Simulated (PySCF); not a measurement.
# C4H8P2S: runs on many settings, part 2 of 2

PySCF 2.14.0. Atoms count from 0.

**4. Indirect couplings: PBE0/IGLO-II**

Job settings and geometry (Å):

```
{"job": {"kind": "j", "xc": "PBE0", "basis": "IGLO-II", "grid": 0, "scf": {"max_cycle": 51}}, "charge": 0, "multiplicity": 1}
C      2.534425    -0.884879     0.605237
C      1.538426    -0.012399     0.630253
C      0.461988     0.024872    -0.359426
C     -0.204390     1.371852    -0.694121
P     -1.274037     0.248967     0.265525
P     -2.590136    -0.751525    -1.164291
S     -1.735052     0.598922     2.131678
H      3.299785    -0.891506     1.360655
H      2.621060    -1.622447    -0.175718
H      1.464128     0.717227     1.426893
H      0.580129    -0.658377    -1.195453
H     -0.412379     1.560359    -1.739058
H      0.182560     2.232633    -0.161878
H     -3.707998    -0.092332    -0.652622
H     -2.762923    -1.833378    -0.299586
```

With the program's defaults for keys left out, this is: PBE0/IGLO-II indirect spin-spin coupling, non-relativistic, gas phase.

What it wrote:

```text
final grid: 14176 points
cycle   1  E = -1237.3965495957  dE =  9.367e-01  |g| = 5.158e-01  |ddm| = 3.317e+00
cycle   2  E = -1237.3228625247  dE =  7.369e-02  |g| = 6.909e-01  |ddm| = 1.472e+00
cycle   3  E = -1237.4521233591  dE = -1.293e-01  |g| = 1.599e-01  |ddm| = 1.067e+00
cycle   4  E = -1237.4583563727  dE = -6.233e-03  |g| = 6.140e-02  |ddm| = 2.387e-01
cycle   5  E = -1237.4593482501  dE = -9.919e-04  |g| = 1.817e-02  |ddm| = 7.702e-02
cycle   6  E = -1237.4594297545  dE = -8.150e-05  |g| = 6.490e-03  |ddm| = 2.201e-02
cycle   7  E = -1237.4594392260  dE = -9.471e-06  |g| = 1.729e-03  |ddm| = 5.459e-03
cycle   8  E = -1237.4594399212  dE = -6.952e-07  |g| = 3.295e-04  |ddm| = 1.650e-03
cycle   9  E = -1237.4594399426  dE = -2.137e-08  |g| = 1.526e-04  |ddm| = 4.216e-04
cycle  10  E = -1237.4594399484  dE = -5.801e-09  |g| = 2.803e-05  |ddm| = 1.848e-04
cycle  11  E = -1237.4594399486  dE = -2.187e-10  |g| = 1.049e-05  |ddm| = 4.478e-05
converged SCF energy = -1237.4594399486

Indirect spin-spin couplings (Hz)
  i      j    bonds     total        FC       PSO       DSO        SD
  0 C    1 C    1     74.597    83.493    -9.059     0.163         -
  0 C    2 C    2      1.701     1.802    -0.092    -0.009         -
  0 C    3 C    3      3.736     3.760     0.034    -0.058         -
  0 C    4 P    3     13.091    14.702    -0.156    -0.054    -1.401
  0 C    5 P    4      0.819     0.949     0.031    -0.054    -0.106
  0 C    7 H    1    150.364   149.561     0.195     0.607         -
  0 C    8 H    1    143.855   142.974     0.230     0.651         -
  0 C    9 H    2     -1.474     0.133    -1.131    -0.475         -
  0 C   10 H    3      5.652     5.951    -0.351     0.053         -
  0 C   12 H    4     -0.311    -0.304     0.189    -0.196         -
  0 C   13 H    5      0.397     0.453     0.182    -0.238         -
  0 C   14 H    5      0.151     0.168     0.048    -0.064         -
  1 C    2 C    1     53.588    55.526    -2.221     0.283         -
  1 C    3 C    2     -2.296    -2.026    -0.300     0.029         -
  1 C    4 P    2    -12.741   -13.184    -0.584     0.066     0.961
  1 C    5 P    3     -1.084    -1.058    -0.001    -0.073     0.048
  1 C    6 S    3      0.032     0.083    -0.055     0.004         -
  1 C    7 H    2     -1.372     0.374    -1.270    -0.476         -
  1 C    8 H    2     -4.238    -2.415    -1.364    -0.458         -
  1 C    9 H    1    148.126   147.303    -0.189     1.012         -
  1 C   10 H    2     -2.433    -2.021    -0.314    -0.098         -
  1 C   11 H    3      3.892     3.951     0.240    -0.299         -
  1 C   12 H    3      6.599     6.596    -0.204     0.208         -
  1 C   13 H    4      0.880     0.963     0.198    -0.282         -
  2 C    3 C    1     14.625    14.701    -0.350     0.275         -
  2 C    4 P    1    -14.283   -11.624    -1.784     0.318    -1.193
  2 C    5 P    2      7.950     8.721    -0.771     0.009    -0.008
  2 C    6 S    2     -0.119    -0.588     0.484    -0.015         -
  2 C    7 H    3     15.201    15.259     0.335    -0.393         -
  2 C    8 H    3      9.561     9.647    -0.224     0.138         -
  2 C    9 H    2      1.346     1.565    -0.180    -0.039         -
  2 C   10 H    1    150.298   149.010     0.045     1.243         -
  2 C   11 H    2     -2.862    -3.061     0.253    -0.054         -
  2 C   12 H    2     -2.960    -3.187     0.273    -0.045         -
  2 C   13 H    3      5.406     5.581     0.205    -0.379         -
  2 C   14 H    3      0.302     0.367     0.011    -0.076         -
  3 C    4 P    1    -20.025   -16.758    -2.511     0.285    -1.041
  3 C    5 P    2     11.283    11.886    -0.751    -0.013     0.160
  3 C    6 S    2     -0.363    -0.494     0.147    -0.016         -
  3 C    7 H    4     -1.096    -1.074     0.232    -0.254         -
  3 C    8 H    4     -1.467    -1.438     0.151    -0.180         -
  3 C    9 H    3      3.000     2.948    -0.104     0.156         -
  3 C   10 H    2     -2.039    -2.232     0.263    -0.071         -
  3 C   11 H    1    150.950   149.699     0.264     0.986         -
  3 C   12 H    1    153.590   152.432     0.150     1.008         -
  3 C   13 H    3     -0.160    -0.067     0.087    -0.179         -
  3 C   14 H    3      6.553     6.731     0.228    -0.406         -
  4 P    5 P    1   -312.580  -320.704   -16.042     0.265    23.902
  4 P    6 S    1   -219.442  -190.920   -25.874     0.049    -2.697
  4 P    7 H    4    -10.074    -9.613     0.213    -0.296    -0.378
  4 P    8 H    4    -10.151    -9.877     0.051    -0.155    -0.169
  4 P    9 H    3      9.691     9.165     0.184     0.255     0.086
  4 P   10 H    2     -4.458    -4.519     0.567    -0.018    -0.489
  4 P   11 H    2     -7.529    -7.920     0.744    -0.163    -0.191
  4 P   12 H    2     -8.498    -8.666     0.652    -0.073    -0.411
  4 P   13 H    2    -13.495   -13.574    -0.371     0.285     0.165
  4 P   14 H    2    -14.905   -14.981    -0.404     0.294     0.186
  5 P    6 S    2     -3.076    -1.050    -6.683    -0.026     4.683
  5 P    7 H    5     -0.786    -0.829     0.242    -0.295     0.096
  5 P    8 H    5     -0.828    -0.778     0.063    -0.073    -0.040
  5 P    9 H    4      1.644     1.701     0.321    -0.418     0.040
  5 P   10 H    3      6.583     6.684    -0.157     0.271    -0.214
  5 P   11 H    3      6.518     6.754    -0.206     0.179    -0.209
  5 P   12 H    3      5.331     5.482     0.338    -0.548     0.059
  5 P   13 H    1    160.795   156.687     4.337     0.504    -0.732
  5 P   14 H    1    159.948   155.706     4.485     0.509    -0.752
  6 S    9 H    4      0.301     0.128     0.109     0.064         -
  6 S   10 H    3     -0.343    -0.326     0.106    -0.123         -
  6 S   11 H    3     -0.166    -0.142     0.096    -0.121         -
  6 S   12 H    3      0.143    -0.109     0.256    -0.004         -
  6 S   13 H    3      0.194     0.119     0.057     0.017         -
  6 S   14 H    3      0.149     0.090     0.056     0.003         -
  7 H    8 H    2     -3.418    -3.499     3.537    -3.456         -
  7 H    9 H    3     10.515    10.904     0.081    -0.470         -
  7 H   10 H    4     -0.562    -0.405     1.360    -1.517         -
  7 H   11 H    5     -0.155    -0.054     1.018    -1.119         -
  7 H   12 H    5      0.155     0.208     0.599    -0.653         -
  7 H   13 H    6     -0.336    -0.157     0.696    -0.875         -
  8 H    9 H    3     15.260    15.811     2.557    -3.108         -
  8 H   10 H    4     -0.445    -0.591    -1.550     1.696         -
  8 H   11 H    5     -0.214    -0.154     0.536    -0.596         -
  8 H   13 H    6     -0.465    -0.257     0.605    -0.813         -
  9 H   10 H    3      9.322     9.452     2.456    -2.587         -
  9 H   11 H    4     -0.352    -0.306     1.307    -1.353         -
 10 H   11 H    3     10.365    10.190    -0.218     0.393         -
 10 H   12 H    3      7.227     7.245     2.222    -2.240         -
 10 H   13 H    4     -0.486    -0.049     1.039    -1.476         -
 11 H   12 H    2    -11.313   -11.524     2.613    -2.402         -
 11 H   13 H    4      0.233     0.389     0.251    -0.407         -
 11 H   14 H    4     -0.722    -0.293     1.072    -1.501         -
 12 H   13 H    4     -0.451    -0.246     0.786    -0.991         -
 12 H   14 H    4      2.211     2.591     1.309    -1.689         -
 13 H   14 H    2    -12.296   -12.335     0.601    -0.562         -
```

Run time: 57 s. Hardware: 1 thread of Arm Neoverse V2, shared host; peak memory 0.98 GiB.

It converged, yet the result is unsound: grid level 0 is too coarse. Its HOMO lies at -6.21 eV, against -6.31 eV in step 2 (PBE0/pcSseg-1), a different level, so the two don't compare directly.

**5. TDDFT and polarisability: PBE0/def2-SVPD**

The job, as its differences from that of step 4:

```diff
@@ -1,2 +1,2 @@
-{"job": {"kind": "j", "xc": "PBE0", "basis": "IGLO-II", "grid": 0, "scf": {"max_cycle": 51}}, "charge": 0, "multiplicity": 1}
+{"job": {"kind": "uv", "xc": "PBE0", "basis": "def2-SVPD", "nstates": 1, "ntriplets": 0, "tda": false}, "charge": 0, "multiplicity": 1}
 C      2.534425    -0.884879     0.605237
```

Method: TDDFT PBE0/def2-SVPD, vertical, gas phase, core orbitals frozen in the response.

What it wrote:

```text
coarse grid: 14176 points
cycle   1  E = -1236.8886197383  dE =  9.362e-01  |g| = 4.273e-01  |ddm| = 6.724e+00
cycle   2  E = -1236.8131595145  dE =  7.546e-02  |g| = 6.457e-01  |ddm| = 2.192e+00
cycle   3  E = -1236.9442651951  dE = -1.311e-01  |g| = 1.112e-01  |ddm| = 1.452e+00
cycle   4  E = -1236.9478142789  dE = -3.549e-03  |g| = 3.823e-02  |ddm| = 3.156e-01
cycle   5  E = -1236.9481760948  dE = -3.618e-04  |g| = 1.748e-02  |ddm| = 1.130e-01
cycle   6  E = -1236.9482640477  dE = -8.795e-05  |g| = 3.224e-03  |ddm| = 4.268e-02
cycle   7  E = -1236.9482667664  dE = -2.719e-06  |g| = 9.174e-04  |ddm| = 7.596e-03
final grid: 123408 points
cycle   8  E = -1237.0809550465  dE = -2.936e-05  |g| = 8.932e-03  |ddm| = 1.767e-01
cycle   9  E = -1237.0809250703  dE =  2.998e-05  |g| = 1.324e-02  |ddm| = 4.156e-02
cycle  10  E = -1237.0809780214  dE = -5.295e-05  |g| = 1.529e-03  |ddm| = 2.717e-02
cycle  11  E = -1237.0809787067  dE = -6.853e-07  |g| = 3.443e-04  |ddm| = 4.026e-03
cycle  12  E = -1237.0809787362  dE = -2.951e-08  |g| = 1.321e-04  |ddm| = 9.474e-04
cycle  13  E = -1237.0809787411  dE = -4.909e-09  |g| = 2.766e-05  |ddm| = 3.367e-04
cycle  14  E = -1237.0809787413  dE = -2.296e-10  |g| = 7.704e-06  |ddm| = 9.721e-05
converged SCF energy = -1237.0809787413

Static polarisability (au): isotropic 127.170, principal 99.398 130.279 151.833

Singlet excitations
state   eV       nm        f      main configurations
  1   3.9960    310.3   0.01502   H->L 0.95
```

It took 23 s on 1 thread of Arm Neoverse V2, shared host; peak memory 0.95 GiB.

This run: HOMO -6.34 eV, LUMO -1.14 eV; lowest singlet 4.00 eV.

**6. NMR shieldings: PBE0/pcSseg-1**

The job, as its differences from that of step 5:

```diff
@@ -1,2 +1,2 @@
-{"job": {"kind": "uv", "xc": "PBE0", "basis": "def2-SVPD", "nstates": 1, "ntriplets": 0, "tda": false}, "charge": 0, "multiplicity": 1}
+{"job": {"kind": "nmr", "xc": "PBE0", "basis": "pcSseg-1", "pop": false, "scf": {"guess": "vsap"}}, "charge": 0, "multiplicity": 1}
 C      2.534425    -0.884879     0.605237
```

Level: GIAO PBE0/pcSseg-1 NMR shielding, non-relativistic, gas phase.

What it wrote:

```text
final grid: 123408 points
cycle   1  E = -1219.3764290206  dE =  1.548e+01  |g| = 5.800e+00  |ddm| = 3.252e+01
cycle   2  E = -1154.5557116341  dE =  6.482e+01  |g| = 1.551e+01  |ddm| = 3.866e+01
cycle   3  E = -1205.6826924028  dE = -5.113e+01  |g| = 9.277e+00  |ddm| = 1.994e+01
cycle   4  E = -1231.4695560589  dE = -2.579e+01  |g| = 4.690e+00  |ddm| = 9.395e+00
cycle   5  E = -1234.1905167049  dE = -2.721e+00  |g| = 2.567e+00  |ddm| = 6.920e+00
cycle   6  E = -1227.2665620233  dE =  6.924e+00  |g| = 4.421e+00  |ddm| = 9.109e+00
cycle   7  E = -1237.3523695809  dE = -1.009e+01  |g| = 5.172e-01  |ddm| = 9.010e+00
cycle   8  E = -1237.4221787546  dE = -6.981e-02  |g| = 2.531e-01  |ddm| = 1.277e+00
cycle   9  E = -1237.4398262971  dE = -1.765e-02  |g| = 1.083e-01  |ddm| = 6.146e-01
cycle  10  E = -1237.4433149579  dE = -3.489e-03  |g| = 2.209e-02  |ddm| = 1.832e-01
cycle  11  E = -1237.4434414311  dE = -1.265e-04  |g| = 9.490e-03  |ddm| = 3.343e-02
cycle  12  E = -1237.4434676001  dE = -2.617e-05  |g| = 4.395e-03  |ddm| = 1.514e-02
cycle  13  E = -1237.4434726907  dE = -5.091e-06  |g| = 1.092e-03  |ddm| = 7.218e-03
cycle  14  E = -1237.4434730450  dE = -3.543e-07  |g| = 3.976e-04  |ddm| = 2.302e-03
cycle  15  E = -1237.4434730862  dE = -4.123e-08  |g| = 1.191e-04  |ddm| = 7.003e-04
cycle  16  E = -1237.4434730900  dE = -3.825e-09  |g| = 3.150e-05  |ddm| = 2.065e-04
cycle  17  E = -1237.4434730903  dE = -2.442e-10  |g| = 1.503e-05  |ddm| = 6.631e-05
converged SCF energy = -1237.4434730903

GIAO shielding tensors (ppm)
atom      isotropic    diamagn.    paramagn.     s11        s22        s33       span
  0 C       61.872     253.654    -191.782    -53.854     78.852    160.619    214.474
  1 C       42.815     252.842    -210.028    -77.206     51.922    153.728    230.933
  2 C      148.708     257.282    -108.573    107.784    153.238    185.102     77.318
  3 C      159.418     258.598     -99.180    124.498    166.370    187.388     62.890
  4 P      426.602     965.760    -539.158    239.518    306.488    733.800    494.282
  5 P      449.586     965.917    -516.331    302.723    441.960    604.075    301.352
  6 S      725.124    1057.974    -332.851    481.733    577.984   1115.654    633.921
  7 H       26.038      28.634      -2.597     22.649     24.975     30.489      7.840
  8 H       26.071      31.520      -5.449     21.960     25.306     30.945      8.985
  9 H       25.654      31.440      -5.786     22.797     23.349     30.816      8.019
 10 H       29.523      34.425      -4.902     23.803     28.875     35.891     12.088
 11 H       30.009      31.932      -1.923     24.748     27.038     38.240     13.492
 12 H       30.356      32.301      -1.945     26.048     27.838     37.181     11.133
 13 H       28.269      28.298      -0.029     23.480     26.913     34.413     10.932
 14 H       28.212      28.985      -0.773     23.791     26.906     33.940     10.149
```

It took 27 s on 1 thread of Arm Neoverse V2, shared host; peak memory 0.9 GiB.

In short: δ C1 144.1, C0 125.1, C2 38.2, C3 27.5, H9 6.06, H7 5.68 ppm.

**7. Outcome**

The summary covers parts 1 to 2.

| quantity | value |
| --- | --- |
| ¹³C shifts against TMS (PBE0/pcSseg-1) | 144.1, 125.1, 38.2, 27.5 ppm |
| ¹H shifts against TMS (PBE0/pcSseg-1, means over atoms taken as alike) | 6.06, 5.68, 5.65, 3.48, 2.19, 1.71, 1.36 ppm |
| ³¹P shifts against H3PO4 (PBE0/pcSseg-1) | -108.2, -131.2 ppm |
| ³³S shifts against CS2 (PBE0/pcSseg-1) | -221 ppm |
| lowest singlet (PBE0/def2-SVPD) | 4.00 eV (310 nm), f = 0.015 |
| brightest single state of those computed | state 2, 4.49 eV, f = 0.081 |
| lowest triplet | 3.58 eV |
| property runs in this session | 5, of which 0 failed and 1 gave unsound results |

What this shows: Single values in the summary come from the first sound run of each kind (PBE0/pcSseg-1; PBE0/def2-SVPD), which need not be the best level. C1 (alkene CH) lies farthest downfield among carbon, at 144.1 ppm; as expected for a trigonal carbon in a double bond. The most deshielded hydrogen is H9 (hydrogen on an alkene CH), at 6.06 ppm: a vinylic proton, deshielded by the sp2 carbon and the C=C anisotropy. At PBE0/pcSseg-1: The largest span, 634 ppm, is at S6, where the paramagnetic term is -333 ppm. The first singlet state (HOMO→LUMO 0.95) lies at 4.00 eV and is weak; of the 6 states computed, the strongest absorption comes from state 2 at 4.49 eV. The lowest triplet lies 0.42 eV below the lowest singlet (triplets in Tamm-Dancoff, singlets in full TDDFT).
